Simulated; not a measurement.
# MgBr2: the cost of one run

Computed with an electronic-structure code (DFT r2SCAN, scalar-relativistic, plane waves, PAW, unless a step's input says otherwise).

The COD entry's cell or inner coordinates are ideal or old and differ from later refinements, so a difference from it is no clean test against experiment.

## (1) Starting point

The structure is trigonal, space group P-3m1 (No. 164). The conventional cell has a = 3.810 Å, b = 3.810 Å, c = 6.260 Å, α = 90.00°, β = 90.00°, γ = 120.00°. Mg (site symmetry -3m) is surrounded by 6 Br at 2.70 Å. Br (site symmetry 3m) has 3 Mg at 2.70 Å in its first shell of neighbours.

As a file:

```xyz
3
Lattice="3.8100 0.0000 0.0000 -1.9050 3.2996 0.0000 0.0000 0.0000 6.2600" Properties=species:S:1:pos:R:3 pbc="T T T"
Mg    0.0000    0.0000    0.0000
Br    0.0000    2.1997    1.5650
Br    1.9050    1.0999    4.6950
```

The cell is taken as given, not relaxed at this level.

## (2) Zero of energy

Reference values: F = -7517.2289 eV; pressure -0.28 GPa; largest force 0.437 eV/Å; gap on the mesh 5.11 eV. It was computed beforehand with the settings of the runs below.

## (3) Setting up a strain scan

The cell is strained by ε times the Voigt pattern (0, 0, 0, 0, 0, 1) (xx, yy, zz, yz, xz, xy; engineering shear), with fractional coordinates fixed (clamped ions). The stress on the pattern is the sum of the stress components weighted by it, tension positive.

## (4) At ε = -0.1500

input.yaml

```yaml
crystal:
  lattice:
    - [3.8100013907, -0.2857501043, 0.0]
    - [-2.1524675448, 3.442433045, 0.0]
    - [0.0, 0.0, 6.26]
  atoms:
    - { symbol: Mg, position: [0.0, 0.0, 0.0] }
    - { symbol: Br, position: [0.3333333333, 0.6666666667, 0.25] }
    - { symbol: Br, position: [0.6666666667, 0.3333333333, 0.75] }
basis:
  ecutwfc: 500
kpoints:
  mp_grid: { grid: [6, 6, 4] }
hamiltonian:
  xc: r2scan
scf:
  occupations: { method: gaussian, width: 0.05 }
output:
  forces: true
  stress: true
  eigenvalues: true
```

Run with:

```
dft run input.yaml --threads 1 --pin off --max-ram 2560MiB --backend cpu --events-out ev --progress --plain --runs-dir out
```

What time and memory should one allow on 1 thread of Oxide Virtual Turin-like (Zen 5), shared host?

About 12 s, with a peak of 0.62 GiB.
